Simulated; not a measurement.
# Dy3Be2Se: one candidate of a structure search, part 2 of 4

The task: take a trial cell of Dy3Be2Se to zero force and stress.

DFT PBE, scalar-relativistic, plane waves, PAW; 4f electrons in the core of a trivalent norm-conserving potential.

### 3 Rough relaxation on the coarse mesh

input.yaml reads:

```yaml
crystal:
  lattice:
    - [4.42895102, 0.0, 0.0]
    - [-2.21447551, 3.8355841, 0.0]
    - [0.0, 0.0, 8.07704169]
  atoms:
    - { symbol: Dy, position: [0.33333333, 0.66666667, 0.95936133] }
    - { symbol: Dy, position: [0.66666667, 0.33333333, 0.95936133] }
    - { symbol: Dy, position: [0.0, 0.0, 0.60628891] }
    - { symbol: Be, position: [0.33333333, 0.66666667, 0.50030813] }
    - { symbol: Be, position: [0.66666667, 0.33333333, 0.50030813] }
    - { symbol: Se, position: [0.0, 0.0, 0.26604467] }
basis:
  ecutwfc: 630
kpoints:
  mp_grid: { grid: [6, 6, 2] }
hamiltonian:
  xc: pbe
  pseudopotentials:
    kind: paw
    paw: { Dy: "pseudopotentials/pbe/nc/lanthanide_3plus/Dy.nc.paw" }
scf:
  occupations: { method: gaussian, width: 0.1 }
  lower_state_search: "off"
output:
  forces: true
  stress: true
  eigenvalues: true
relax:
  adjacent_minimum: "off"
  f_tol: 0.04
  max_steps: 70
  cell: { stress_tol: 0.4 }
```

The run is started by

```sh
dft run input.yaml --threads 1 --pin off --max-ram 2560MiB --backend cpu --events-out ev --progress --plain --runs-dir out
```

The log of the run:

```text
Warning: RAYON_NUM_THREADS=1 ignored (pool sized by the plan → 1); use --threads N
Dy: read from a norm-conserving record beside PAW files; such a site has no one-centre terms, and under a hybrid no exact exchange with its core (scaled_semilocal), whatever hamiltonian.pseudopotentials.frozen_core_exchange says
Engine: dft, x86_64-unknown-linux-gnu
Pseudopotentials: kind: paw
Pseudopotential: Dy, nc, valence charge 11, recommended cutoff 625.861884 eV (normal), <dir>
Pseudopotential: Be, paw, valence charge 2, recommended cutoff 420 eV (normal), Be.paw
Pseudopotential: Se, paw, valence charge 16, recommended cutoff 420 eV (normal), Se.paw
Functional definition: PBE
  parameter kappa = 0.804
  parameter beta = 0.06672455060314922
  exchange = pbe_x(kappa = kappa, mu = beta*pi^2/3)
  correlation = pbe_c(beta = beta)
Crystal: 6 atoms, lattice volume = 137.210 Å³
Basis set: ecut = 630 eV, 4911 PW (Γ), exchange–correlation on 80×80×144 points (8 copies of the dense FFT grid, shifted against one another)
Bands: 33, of which v1, the nominal top of the filled ones, is band 27 counted from 1 (26 counted from 0)
Symmetry: 12 space group operations
Space group: P6mm (ITA 183), of the structure as read, at distance tolerance 5.2e-5 Å
k-points: 14 of 72
Non-local potential: Dy, projectors of the file, l = 0: 2, l = 1: 2, l = 2: 2, l = 3: 1
Non-local potential: Be, projectors of the file, l = 0: 2, l = 1: 2, l = 2: 1
Non-local potential: Se, projectors of the file, l = 0: 2, l = 1: 2, l = 2: 3, l = 3: 1
PAW form: soft (Blöchl's): semilocal exchange-correlation on the pseudo side does not see the compensation charge
PAW one-centre angular grid: Be, 110 points (default); XC on 64 Gauss nodes
PAW one-centre angular grid: Se, 590 points (default); XC on 64 Gauss nodes
Initial density: superposition of atomic densities (chi_scale 0.1, normalization cell, long waves kept (reshape's long-wave potential 0.53 eV rms))
Initial wavefunctions: pseudopotential atomic-orbital guess
Functional: x = pbe(κ = 0.804, μ = 0.2195149727645171), c = pbe(β = 0.06672455060314922)
SCF iter   1: F=—  HF=-9221.145031 eV  |F-HF|=—  |Δ(HF+E_count)|=         —  Δρ=1.45e-1  dr2=2.35e2  ethr=3.10e-3  ⟨swp⟩=9.4  Hψ=2589  notcnv=0
preconditioner: auto → Resta (q_TF=auto, 2.328 Å⁻¹)  ε∞=11.4  [insulator: Δε(μ)=0.160 eV  Ē_g=4.278 eV  σ=0.100 eV  W_gap=0.64  n_scr=34 (ndim 8)  ℏωp=13.8 eV  f_vac=0.000  D(μ)=3.76/eV (n_scr^D=22)  ε∞_Penn≈11.4]
SCF iter   2: F=—  HF=-9195.820727 eV  |F-HF|=—  |Δ(HF+E_count)|=    2.53e1  Δρ=4.28e-2  dr2=1.79e1  ethr=3.10e-3  ⟨swp⟩=6.1  Hψ=1507  notcnv=0  defer=18
preconditioner: auto → Kerker (q_TF=auto, 2.328 Å⁻¹)  [metal: Δε(μ)=0.085 eV  Ē_g=4.971 eV  σ=0.100 eV  W_gap=0.40  n_scr=34 (ndim 8)  ℏωp=13.8 eV  f_vac=0.000  D(μ)=4.80/eV (n_scr^D=36)]
SCF iter   3: F=—  HF=-9193.986561 eV  |F-HF|=—  |Δ(HF+E_count)|=    1.83e0  Δρ=2.44e-2  dr2=5.66e0  ethr=3.10e-3  ⟨swp⟩=5.0  Hψ=1110  notcnv=0  defer=20
SCF iter   4: F=—  HF=-9193.224933 eV  |F-HF|=—  |Δ(HF+E_count)|=   7.62e-1  Δρ=1.12e-2  dr2=1.18e0  ethr=3.10e-3  ⟨swp⟩=6.2  Hψ=1030  notcnv=0  defer=20
SCF iter   5: F=—  HF=-9193.090215 eV  |F-HF|=—  |Δ(HF+E_count)|=   1.35e-1  Δρ=5.77e-3  dr2=2.71e-1  ethr=2.23e-3  ⟨swp⟩=3.6  Hψ=771  notcnv=0  defer=19
SCF iter   6: F=—  HF=-9193.063391 eV  |F-HF|=—  |Δ(HF+E_count)|=   2.68e-2  Δρ=3.35e-3  dr2=9.91e-2  ethr=5.11e-4  ⟨swp⟩=4.7  Hψ=902  notcnv=0  defer=16
SCF iter   7: F=—  HF=-9193.056717 eV  |F-HF|=—  |Δ(HF+E_count)|=   6.67e-3  Δρ=7.43e-4  dr2=1.90e-3  ethr=1.87e-4  ⟨swp⟩=2.5  Hψ=590  notcnv=0  defer=13
SCF iter   8: F=—  HF=-9193.057317 eV  |F-HF|=—  |Δ(HF+E_count)|=   6.00e-4  Δρ=3.21e-4  dr2=3.19e-4  ethr=3.58e-6  ⟨swp⟩=3.1  Hψ=931  notcnv=0  defer=13
SCF iter   9: F=—  HF=-9193.057336 eV  |F-HF|=—  |Δ(HF+E_count)|=   1.85e-5  Δρ=7.53e-5  dr2=2.57e-5  ethr=6.03e-7  ⟨swp⟩=3.2  Hψ=896  notcnv=0  defer=13
SCF iter  10: F=—  HF=-9193.057471 eV  |F-HF|=—  |Δ(HF+E_count)|=   1.35e-4  Δρ=4.18e-5  dr2=1.79e-5  ethr=4.85e-8  ⟨swp⟩=3.1  Hψ=810  notcnv=0  defer=13
SCF iter  11: F=—  HF=-9193.057470 eV  |F-HF|=—  |Δ(HF+E_count)|=   9.38e-7  Δρ=1.89e-5  dr2=3.50e-6  ethr=3.37e-8  ⟨swp⟩=1.6  Hψ=524  notcnv=0  defer=13
SCF iter  12: F=-9193.057469 eV  HF=-9193.057469 eV  |F-HF|=3.19e-8  |Δ(HF+E_count)|=   2.27e-7  Δρ=2.95e-6  dr2=4.11e-8  ethr=1.89e-10  ⟨swp⟩=19.5  Hψ=3751  notcnv=0
SCF 1 converged in 12 iterations: F = -9193.057469 eV  dr2 = 4.11e-8
relax step   1: F+E_penalty+E_count = -9193.05746938 eV  Δ(F+E_penalty+E_count) = +0.000e0 eV  max|allowed force component| = 1.939e0 eV/Å  Δτ_max = 0.0000 Å  P = +3.129 GPa  Ω = 137.210 Å³  (12 SCF iters, dr2 threshold 1.00e-7 eV, accepted)
Crystal: 6 atoms, lattice volume = 138.054 Å³
Basis set: ecut = 630 eV, 4963 PW (Γ), exchange–correlation on 80×80×144 points (8 copies of the dense FFT grid, shifted against one another)
Initial density: handed on by an earlier stage of this run
Initial wavefunctions: those handed on with the density
iter 1 solved again at ethr=1.57e-3 eV; its pass at ethr=3.10e-3 eV (dr2=8.33e-1 eV) is discarded
SCF iter   1: F=—  HF=-9194.412277 eV  |F-HF|=—  |Δ(HF+E_count)|=         —  Δρ=1.79e-2  dr2=8.44e-1  ethr=1.57e-3  ⟨swp⟩=1.3  Hψ=3287  notcnv=0
preconditioner: auto → Kerker (q_TF=auto, 2.326 Å⁻¹)  [metal: Δε(μ)=0.080 eV  Ē_g=4.767 eV  σ=0.100 eV  W_gap=0.41  n_scr=34 (ndim 8)  ℏωp=13.8 eV  f_vac=0.000  D(μ)=5.44/eV (n_scr^D=36)]
SCF iter   2: F=—  HF=-9194.266066 eV  |F-HF|=—  |Δ(HF+E_count)|=   1.46e-1  Δρ=9.51e-3  dr2=2.45e-1  ethr=1.57e-3  ⟨swp⟩=3.3  Hψ=602  notcnv=0
SCF iter   3: F=—  HF=-9194.225147 eV  |F-HF|=—  |Δ(HF+E_count)|=   4.09e-2  Δρ=1.97e-3  dr2=6.01e-3  ethr=4.62e-4  ⟨swp⟩=3.4  Hψ=1090  notcnv=0
SCF iter   4: F=—  HF=-9194.224787 eV  |F-HF|=—  |Δ(HF+E_count)|=   3.60e-4  Δρ=7.24e-4  dr2=1.74e-3  ethr=1.13e-5  ⟨swp⟩=3.1  Hψ=860  notcnv=0
SCF iter   5: F=—  HF=-9194.224678 eV  |F-HF|=—  |Δ(HF+E_count)|=   1.09e-4  Δρ=2.80e-4  dr2=3.43e-4  ethr=3.28e-6  ⟨swp⟩=2.9  Hψ=898  notcnv=0
SCF iter   6: F=—  HF=-9194.224760 eV  |F-HF|=—  |Δ(HF+E_count)|=   8.23e-5  Δρ=1.22e-4  dr2=7.39e-5  ethr=6.47e-7  ⟨swp⟩=2.3  Hψ=840  notcnv=0
SCF iter   7: F=—  HF=-9194.224750 eV  |F-HF|=—  |Δ(HF+E_count)|=   1.06e-5  Δρ=5.52e-5  dr2=8.46e-6  ethr=1.39e-7  ⟨swp⟩=3.0  Hψ=950  notcnv=0
SCF iter   8: F=—  HF=-9194.224748 eV  |F-HF|=—  |Δ(HF+E_count)|=   1.59e-6  Δρ=1.47e-5  dr2=1.24e-6  ethr=1.60e-8  ⟨swp⟩=2.9  Hψ=934  notcnv=0
SCF iter   9: F=-9194.224748 eV  HF=-9194.224748 eV  |F-HF|=7.16e-8  |Δ(HF+E_count)|=   7.21e-8  Δρ=4.81e-6  dr2=1.17e-7  ethr=1.13e-9  ⟨swp⟩=12.1  Hψ=2565  notcnv=0
the search or the solves at the SCF's close seem to have found levels that the self-consistency loop had missed (the run counts 1). By its estimate they hold under 1e-12 electrons; where the run keeps them, the occupations were computed again with them
SCF 2 converged in 9 iterations: F = -9194.224748 eV  dr2 = 1.17e-7
relax step   2: F+E_penalty+E_count = -9194.22474798 eV  Δ(F+E_penalty+E_count) = -1.167e0 eV  max|allowed force component| = 1.447e0 eV/Å  Δτ_max = 0.1923 Å  P = +0.356 GPa  Ω = 138.054 Å³  energy of the carried Pulay correction = -3.724e-4 eV  (9 SCF iters, dr2 threshold 6.00e-7 eV, accepted)
Crystal: 6 atoms, lattice volume = 137.366 Å³
Basis set: ecut = 630 eV, 4987 PW (Γ), exchange–correlation on 80×80×144 points (8 copies of the dense FFT grid, shifted against one another)
iter 1 solved again at ethr=2.62e-3 eV; its pass at ethr=3.10e-3 eV (dr2=1.39e0 eV) is discarded
SCF iter   1: F=—  HF=-9195.122490 eV  |F-HF|=—  |Δ(HF+E_count)|=         —  Δρ=1.71e-2  dr2=1.39e0  ethr=2.62e-3  ⟨swp⟩=1.4  Hψ=3296  notcnv=0
preconditioner: auto → Kerker (q_TF=auto, 2.328 Å⁻¹)  [metal: Δε(μ)=0.070 eV  Ē_g=4.836 eV  σ=0.100 eV  W_gap=0.38  n_scr=34 (ndim 8)  ℏωp=13.8 eV  f_vac=0.000  D(μ)=5.59/eV (n_scr^D=42)]
SCF iter   2: F=—  HF=-9194.962675 eV  |F-HF|=—  |Δ(HF+E_count)|=   1.60e-1  Δρ=7.95e-3  dr2=1.96e-1  ethr=2.62e-3  ⟨swp⟩=3.1  Hψ=610  notcnv=0
SCF iter   3: F=—  HF=-9194.924639 eV  |F-HF|=—  |Δ(HF+E_count)|=   3.80e-2  Δρ=1.54e-3  dr2=6.64e-3  ethr=3.70e-4  ⟨swp⟩=3.1  Hψ=1044  notcnv=0
SCF iter   4: F=—  HF=-9194.925112 eV  |F-HF|=—  |Δ(HF+E_count)|=   4.73e-4  Δρ=6.67e-4  dr2=1.35e-3  ethr=1.25e-5  ⟨swp⟩=2.7  Hψ=904  notcnv=0  defer=1
SCF iter   5: F=—  HF=-9194.925019 eV  |F-HF|=—  |Δ(HF+E_count)|=   9.33e-5  Δρ=2.22e-4  dr2=1.10e-4  ethr=2.54e-6  ⟨swp⟩=2.8  Hψ=880  notcnv=0  defer=1
SCF iter   6: F=—  HF=-9194.925071 eV  |F-HF|=—  |Δ(HF+E_count)|=   5.23e-5  Δρ=1.03e-4  dr2=2.86e-5  ethr=2.07e-7  ⟨swp⟩=3.0  Hψ=926  notcnv=0  defer=1
SCF iter   7: F=—  HF=-9194.925076 eV  |F-HF|=—  |Δ(HF+E_count)|=   5.30e-6  Δρ=3.88e-5  dr2=9.53e-6  ethr=5.40e-8  ⟨swp⟩=2.7  Hψ=896  notcnv=0  defer=1
SCF iter   8: F=-9194.925075 eV  HF=-9194.925076 eV  |F-HF|=2.74e-7  |Δ(HF+E_count)|=   7.09e-7  Δρ=9.89e-6  dr2=4.58e-7  ethr=1.13e-9  ⟨swp⟩=11.1  Hψ=2852  notcnv=0
SCF 3 converged in 8 iterations: F = -9194.925075 eV  dr2 = 4.58e-7
relax step   3: F+E_penalty+E_count = -9194.92507525 eV  Δ(F+E_penalty+E_count) = -7.003e-1 eV  max|allowed force component| = 1.163e0 eV/Å  Δτ_max = 0.1950 Å  P = -0.265 GPa  Ω = 137.366 Å³  energy of the carried Pulay correction = -6.920e-5 eV  (8 SCF iters, dr2 threshold 6.00e-7 eV, accepted)
[... from here on, the SCF cycles and remarks between the steps are left out ...]
relax step   4: F+E_penalty+E_count = -9195.59605977 eV  Δ(F+E_penalty+E_count) = -6.710e-1 eV  max|allowed force component| = 1.365e0 eV/Å  Δτ_max = 0.1950 Å  P = -0.933 GPa  Ω = 135.863 Å³  energy of the carried Pulay correction = +5.985e-4 eV  (8 SCF iters, dr2 threshold 6.00e-7 eV, accepted)
relax step   5: F+E_penalty+E_count = -9196.26126655 eV  Δ(F+E_penalty+E_count) = -6.652e-1 eV  max|allowed force component| = 1.462e0 eV/Å  Δτ_max = 0.1949 Å  P = -0.863 GPa  Ω = 133.406 Å³  energy of the carried Pulay correction = +1.706e-3 eV  (8 SCF iters, dr2 threshold 6.00e-7 eV, accepted)
relax step   6: F+E_penalty+E_count = -9196.94937544 eV  Δ(F+E_penalty+E_count) = -6.881e-1 eV  max|allowed force component| = 1.238e0 eV/Å  Δτ_max = 0.1949 Å  P = -0.434 GPa  Ω = 130.670 Å³  energy of the carried Pulay correction = +2.964e-3 eV  (8 SCF iters, dr2 threshold 6.00e-7 eV, accepted)
relax step   7: F+E_penalty+E_count = -9197.73680594 eV  Δ(F+E_penalty+E_count) = -7.874e-1 eV  max|allowed force component| = 1.038e0 eV/Å  Δτ_max = 0.1845 Å  P = -0.237 GPa  Ω = 127.080 Å³  energy of the carried Pulay correction = +4.653e-3 eV  (8 SCF iters, dr2 threshold 6.00e-7 eV, accepted)
relax step   8: F+E_penalty+E_count = -9198.24044282 eV  Δ(F+E_penalty+E_count) = -5.036e-1 eV  max|allowed force component| = 9.042e-1 eV/Å  Δτ_max = 0.1951 Å  P = +0.143 GPa  Ω = 124.002 Å³  energy of the carried Pulay correction = +6.138e-3 eV  (8 SCF iters, dr2 threshold 6.00e-7 eV, accepted)
relax step   9: F+E_penalty+E_count = -9198.50145964 eV  Δ(F+E_penalty+E_count) = -2.610e-1 eV  max|allowed force component| = 5.918e-1 eV/Å  Δτ_max = 0.2000 Å  P = +0.027 GPa  Ω = 123.522 Å³  energy of the carried Pulay correction = +6.373e-3 eV  (8 SCF iters, dr2 threshold 6.00e-7 eV, accepted)
relax step  10: F+E_penalty+E_count = -9198.62354441 eV  Δ(F+E_penalty+E_count) = -1.221e-1 eV  max|allowed force component| = 1.575e-1 eV/Å  Δτ_max = 0.2000 Å  P = +0.436 GPa  Ω = 122.672 Å³  energy of the carried Pulay correction = +6.791e-3 eV  (7 SCF iters, dr2 threshold 6.00e-7 eV, accepted)
relax step  11: F+E_penalty+E_count = -9198.63051589 eV  Δ(F+E_penalty+E_count) = -6.971e-3 eV  max|allowed force component| = 1.871e-2 eV/Å  Δτ_max = 0.0573 Å  P = -0.107 GPa  Ω = 123.579 Å³  energy of the carried Pulay correction = +6.345e-3 eV  (6 SCF iters, dr2 threshold 6.00e-7 eV, accepted)
relax step  12: F+E_penalty+E_count = -9198.69578059 eV  Δ(F+E_penalty+E_count) = -6.526e-2 eV  max|allowed force component| = 1.831e-2 eV/Å  Δτ_max = 0.0000 Å  P = +0.528 GPa  Ω = 123.579 Å³  stress off target by 8.66e-1 GPa  SCF on the basis re-selected at this cell (its energy is not comparable with the rows above)  (5 SCF iters)
relax step  13: F+E_penalty+E_count = -9198.69829365 eV  Δ(F+E_penalty+E_count) = -2.513e-3 eV  max|allowed force component| = 1.527e-3 eV/Å  Δτ_max = 0.0051 Å  P = +0.063 GPa  Ω = 124.452 Å³  energy of the carried Pulay correction = -4.373e-4 eV  (5 SCF iters, dr2 threshold 6.00e-7 eV, accepted)
iter 1 solved again at ethr=1.41e-7 eV; its pass at ethr=3.10e-3 eV (dr2=7.48e-5 eV) is discarded
SCF iter   1: F=—  HF=-9198.698615 eV  |F-HF|=—  |Δ(HF+E_count)|=         —  Δρ=4.94e-5  dr2=4.02e-7  ethr=1.41e-7  ⟨swp⟩=5.9  Hψ=4478  notcnv=0
preconditioner: auto → Kerker (q_TF=auto, 2.366 Å⁻¹)  [metal: Δε(μ)=0.098 eV  Ē_g=4.583 eV  σ=0.100 eV  W_gap=0.47  n_scr=22 (ndim 8)  ℏωp=13.7 eV  f_vac=0.000  D(μ)=2.61/eV (n_scr^D=20)]
SCF iter   2: F=—  HF=-9198.698724 eV  |F-HF|=—  |Δ(HF+E_count)|=   1.10e-4  Δρ=2.56e-5  dr2=1.83e-7  ethr=7.59e-10  ⟨swp⟩=3.5  Hψ=974  notcnv=0
SCF iter   3: F=—  HF=-9198.698728 eV  |F-HF|=—  |Δ(HF+E_count)|=   3.68e-6  Δρ=3.25e-6  dr2=1.53e-8  ethr=3.45e-10  ⟨swp⟩=3.1  Hψ=932  notcnv=0
SCF iter   4: F=-9198.698728 eV  HF=-9198.698728 eV  |F-HF|=6.49e-8  |Δ(HF+E_count)|=   2.92e-8  Δρ=3.38e-6  dr2=3.01e-9  ethr=7.25e-12  ⟨swp⟩=10.9  Hψ=2318  notcnv=0
SCF 14 converged in 4 iterations: F = -9198.698728 eV  dr2 = 3.01e-9
relax step  14: F+E_penalty+E_count = -9198.69872795 eV  Δ(F+E_penalty+E_count) = -4.343e-4 eV  max|allowed force component| = 1.293e-3 eV/Å  Δτ_max = 0.0000 Å  P = +0.071 GPa  Ω = 124.452 Å³  stress off target by 8.47e-2 GPa  SCF on the basis re-selected at this cell (its energy is not comparable with the rows above)  (4 SCF iters)
basis re-selected at this cell: Δ(F+E_penalty+E_count) = -4.343e-4 eV, ΔP = +0.008 GPa vs the last step (what re-selecting the basis moved, of the pressure what is left beyond the Pulay correction that the steps carried, after the strain that the cell walked since its last selection, with what the two solves' SCF thresholds leave and, on support functions, any second-order correction that the steps lacked; it is no measure of the basis error at this ecutwfc). This SCF's stress stands 8.47e-2 GPa from its target on what of the cell is left free (relax.cell.stress_tol is 4.00e-1 GPa) and its largest allowed force component is 1.29e-3 eV/Å (relax.f_tol is 4.00e-2 eV/Å): within both
SCF converged after 4 iterations
Free energy (F): -9198.698728 eV
Harris-Foulkes:  -9198.698728 eV  (|F-HF|=6.49e-8)
Internal energy: -9198.685662 eV  (E = F + TS)
E sigma→0 (E₀):  -9198.692195 eV
Entropy (-TS):   -0.013066 eV (-2.178 meV/atom)
Fermi energy:    11.141272 eV
--- Per-component energies (eV) ---
  E_band       = -696.510468
  E_kinetic    = 1026.149037
  E_local      = -4798.548168  (includes V_loc(G=0)·N_el)
  E_nonlocal   = -514.765717
  E_hartree    = 2059.686350
  E_xc         = -1037.897786
  E_vxc        = -744.059055  (∫ρ·V_xc dr)
  E_paw        = -2030.805954  (= ΣΔE_a)
  E_vpaw       = 215.341315  (= ΣTr[D̂ρ^β])
  E_aug_tail   = -0.000071  (compensation charges beyond the density's cutoff)
  E_ewald      = -3902.503354
  E_smearing   = -0.013066  (= −TS)
  E_closure    = 0.000000  (closes the sum)
  Σ components = -9198.698728   (vs F -9198.698728, Δ=0.00e0)
--- Forces (eV/Å), atoms counted from 1 ---
  atom   1  Dy     0.00000000     0.00000000     0.00108704
  atom   2  Dy     0.00000000    -0.00000000     0.00108704
  atom   3  Dy    -0.00000000     0.00000000    -0.00129470
  atom   4  Be     0.00000000    -0.00000000    -0.00042030
  atom   5  Be     0.00000000     0.00000000    -0.00042030
  atom   6  Se    -0.00000000     0.00000000    -0.00004816
  max |Σ_I F_I| component: 9.37e-6 eV/Å
--- Stress (GPa, compression-positive) ---
        0.084735      -0.000000      -0.000000
       -0.000000       0.084735       0.000000
       -0.000000       0.000000       0.043698
  P = ⅓ Tr σ = 0.0711 GPa (0.711 kbar)
--- Band table (eV; the first three rows and the last of 14) ---
  k-point 0: bands = ["-38.0123", "-38.0123", "-38.0117", "-37.9983", "-37.9983", "-36.7069", "-36.6740", "-36.3853", "-13.1913", "-13.1913", "-12.6309", "-12.4923", "-12.4923", "-12.3726", "-12.0436", "-11.9788", "-11.9788", "-3.7132", "5.2133", "5.9741", "5.9741", "6.9916", "9.5338", "9.5338", "10.8921", "11.1594", "11.3644", "11.3644", "11.4960", "11.4960", "11.5581", "13.2426", "13.2426"]
  k-point 1: bands = ["-38.0123", "-38.0123", "-38.0107", "-37.9983", "-37.9983", "-36.7061", "-36.6760", "-36.3853", "-13.1910", "-13.1910", "-12.6053", "-12.4876", "-12.4876", "-12.4266", "-12.0429", "-11.9834", "-11.9834", "-3.4472", "4.9707", "5.8402", "5.8402", "6.9125", "8.5269", "8.9229", "8.9229", "11.4290", "12.0020", "12.3835", "12.3835", "12.5548", "12.9590", "12.9590", "13.2169"]
  k-point 2: bands = ["-38.0125", "-38.0123", "-38.0115", "-37.9983", "-37.9983", "-36.7059", "-36.6583", "-36.4027", "-13.2303", "-13.1458", "-12.6179", "-12.4927", "-12.4907", "-12.3635", "-12.0665", "-12.0478", "-11.9344", "-3.6097", "5.1702", "5.9661", "6.0647", "6.9485", "8.8303", "9.7228", "10.4093", "10.5484", "11.5896", "11.7722", "11.8847", "12.5625", "12.9681", "12.9727", "12.9854"]
  k-point 13: bands = ["-38.0127", "-38.0127", "-38.0101", "-37.9983", "-37.9983", "-36.7059", "-36.5324", "-36.5324", "-13.4532", "-12.6040", "-12.6040", "-12.5791", "-12.5128", "-12.5128", "-12.2214", "-12.2214", "-11.7396", "-3.1122", "5.2974", "5.9620", "5.9620", "7.7346", "7.7346", "8.9946", "9.8546", "9.8546", "10.9679", "11.0072", "11.0072", "11.6880", "11.6880", "13.2203", "14.3073"]
--- Relaxed structure (12 steps of the walk, 12 accepted, 2 SCFs on fresh bases) ---
  F+E_penalty+E_count = -9198.69872795 eV   max|allowed force component| = 1.293e-3 eV/Å   (the final SCF, on the basis selected at the relaxed cell)
  cell:  # Å, volume = 124.4517 Å³
    - [5.04189684422385, -4.410100891170247e-34, -2.342866098434193e-34]
    - [-2.520948422111925, 4.366410750358447, 2.166181979656402e-35]
    - [3.7699991529858324e-34, -2.010666214925777e-34, 5.65304219696095]
  atoms:
    - { symbol: Dy, position: [0.3333333333333333, 0.6666666666666666, 1.0485772924303807] }
    - { symbol: Dy, position: [0.6666666666666666, 0.3333333333333333, 1.0485772924303807] }
    - { symbol: Dy, position: [-6.818873659989986e-35, 9.554259811215265e-35, 0.5486611177003217] }
    - { symbol: Be, position: [0.3333333333333333, 0.6666666666666666, 0.5486043314858231] }
    - { symbol: Be, position: [0.6666666666666666, 0.3333333333333333, 0.5486043314858231] }
    - { symbol: Se, position: [-2.923409584347765e-34, -4.8817385896720496e-36, 0.048648134467270954] }
```

It took 7.9 min on 1 thread of Intel Xeon at 2.50GHz (Skylake/Cascade Lake), shared host; peak memory 0.47 GiB.

Step by step:

| step | energy from step 1 (eV/cell) | largest force component (eV/Å) | pressure (GPa) | volume (Å³) |
| --- | --- | --- | --- | --- |
| 1 | 0.0000 | 1.9390 | 3.13 | 137.21 |
| 2 | -1.1673 | 1.4474 | 0.36 | 138.05 |
| 3 | -1.8676 | 1.1633 | -0.26 | 137.37 |
| 4 | -2.5386 | 1.3653 | -0.93 | 135.86 |
| 5 | -3.2038 | 1.4617 | -0.86 | 133.41 |
| 6 | -3.8919 | 1.2384 | -0.43 | 130.67 |
| 7 | -4.6793 | 1.0383 | -0.24 | 127.08 |
| 8 | -5.1830 | 0.9042 | 0.14 | 124.00 |
| 9 | -5.4440 | 0.5918 | 0.03 | 123.52 |
| 10 | -5.5661 | 0.1575 | 0.44 | 122.67 |
| 11 | -5.5730 | 0.0187 | -0.11 | 123.58 |
| 12 | -5.6383 | 0.0183 | 0.53 | 123.58 |
| 13 | -5.6408 | 0.0015 | 0.06 | 124.45 |
| 14 | -5.6413 | 0.0013 | 0.07 | 124.45 |

Step 1 is the start. Steps 12, 14 each repeat the geometry before them on a plane-wave basis chosen anew, so the energy can jump there without any move.

|  | before | after | change |
| --- | --- | --- | --- |
| a (Å) | 4.429 | 5.042 | +13.8 % |
| b (Å) | 4.429 | 5.042 | +13.8 % |
| c (Å) | 8.077 | 5.653 | -30.0 % |
| volume (Å³/atom) | 22.87 | 20.74 | -9.3 % |
| shortest distance (Å) | 2.557 | 2.826 | +10.5 % |
| space group (0.01 Å) | P6mm | P6/mmm | changed |

[end of part 2 of 4]
